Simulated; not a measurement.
**CuAu (P4/mmm): test of the smearing width from a Python script**

How much does the smearing width move the energy of CuAu (P4/mmm)? Wanted for CuAu (P4/mmm): a test of the smearing width.

All numbers are computed with an electronic-structure code, driven from Python. Level of theory: DFT LDA, plane waves, PAW.

### Step 1. The system

Symmetry: P4/mmm, No. 123, tetragonal system. The conventional cell has a = 2.811 Å, b = 2.811 Å, c = 3.685 Å, α = 90.00°, β = 90.00°, γ = 90.00°. Cu (site symmetry 4/mmm) is surrounded by 8 Au at 2.71 Å and 4 Cu at 2.81 Å. Au (site symmetry 4/mmm) has 8 Cu at 2.71 Å and 4 Au at 2.81 Å as nearest neighbours.

The script holds or builds the structure itself.

### Step 2. The code

Contents of smear_cuau.py:

```python
import logging
import sys

import dft

logging.basicConfig(stream=sys.stdout, format="[%(levelname)s] %(message)s")
logger = logging.getLogger("calc")
logger.setLevel(logging.INFO)

xtal = (
    dft.Lattice.from_parameters(2.810749, 2.810749, 3.685, alpha=90.0, beta=90.0, gamma=90.0)
    .atom("Cu", (0.5, 0.5, 0.5))
    .atom("Au", (0.0, 0.0, 0.0))
)

base = (
    xtal.calculation()
    .kpoints(10, 10, 8)
    .scf(algorithm="density_mixing")
    .functional("lda")
    .mixing("anderson")
    .accuracy("medium")
)

rows = []
for value in [0.25, 0.15, 0.1, 0.05, 0.025]:
    rep = base.occupations("gaussian", width=value).run(threads=1, pin="off").report
    rows.append((value, rep["free_energy_ev"] / len(rep["lattice"]["sites"]), rep["n_iterations"], rep["n_kpoints"]))

logger.info("  width (eV)   F/atom (eV)    iterations      k-points")
for row in rows:
    logger.info(f"{str(row[0]):>12s}  {row[1]:12.5f}  {row[2]:12d}  {row[3]:12d}")

for row in rows[:-1]:
    shift = 1000 * (row[1] - rows[-1][1])
    logger.info(f"{row[0]}: {shift:+.2f} meV/atom" + ("  (within 1 meV)" if abs(shift) < 1 else ""))
```

### Step 3. The run

On the command line:

```console
python smear_cuau.py
```

Output:

```text
DeckWarning: basis.ecutwfc = 420 eV, auto-derived from the records' recommended cutoffs: set by Cu (normal level)
[INFO]   width (eV)   F/atom (eV)    iterations      k-points
[INFO]         0.25   -9710.36984             9           105
[INFO]         0.15   -9710.36696             9           105
[INFO]          0.1   -9710.36604             9           105
[INFO]         0.05   -9710.36540            11           105
[INFO]        0.025   -9710.36518            11           105
[INFO] 0.25: -4.66 meV/atom
[INFO] 0.15: -1.78 meV/atom
[INFO] 0.1: -0.87 meV/atom  (within 1 meV)
[INFO] 0.05: -0.22 meV/atom  (within 1 meV)
```

(Warnings from the package without file and line.)

It took 14 s on 1 thread of Intel Xeon 6975P-C (Granite Rapids), shared host; peak memory 0.41 GiB.

Lines on the test bed's own set-up are left out of the output.

### Step 4. Run by run

One row for each of the 5 runs:

| run | width (eV) | energy from run 5 (meV/atom) | the same at zero width (meV/atom) | SCF cycles | CPU time (s) |
| --- | --- | --- | --- | --- | --- |
| 1 | 0.25 | -4.66 | -0.16 | 9 | 2.1 |
| 2 | 0.15 | -1.78 | -0.27 | 9 | 2 |
| 3 | 0.1 | -0.87 | -0.18 | 9 | 2.6 |
| 4 | 0.05 | -0.22 | -0.05 | 11 | 3.1 |
| 5 | 0.025 | 0.00 | 0.00 | 11 | 2.6 |

Energies are free energies F = E - TS of the smeared occupations. 

### Step 5. Summary of results

| quantity | value |
| --- | --- |
| runs compared | 5 |
| last run but one, from the last | -0.22 meV/atom |
| within 5 meV/atom of the last run from | 0.25 |

What this shows: Going from 0.025 to 0.25 eV changes F by -4.7 meV an atom. With this scheme F falls roughly as the square of the width; the report's estimate for zero width (energy_sigma0_ev) moves by only -0.2 meV. What to keep in mind:
- The mesh is modest for a metal, so energies can be off by several to tens of meV an atom and pressures by half a GPa or more; differences at equal mesh fare better.
- The narrowest width needs the finest mesh, so the last row is no converged reference.
- Spin-orbit coupling, which matters for elements this heavy, is left out.
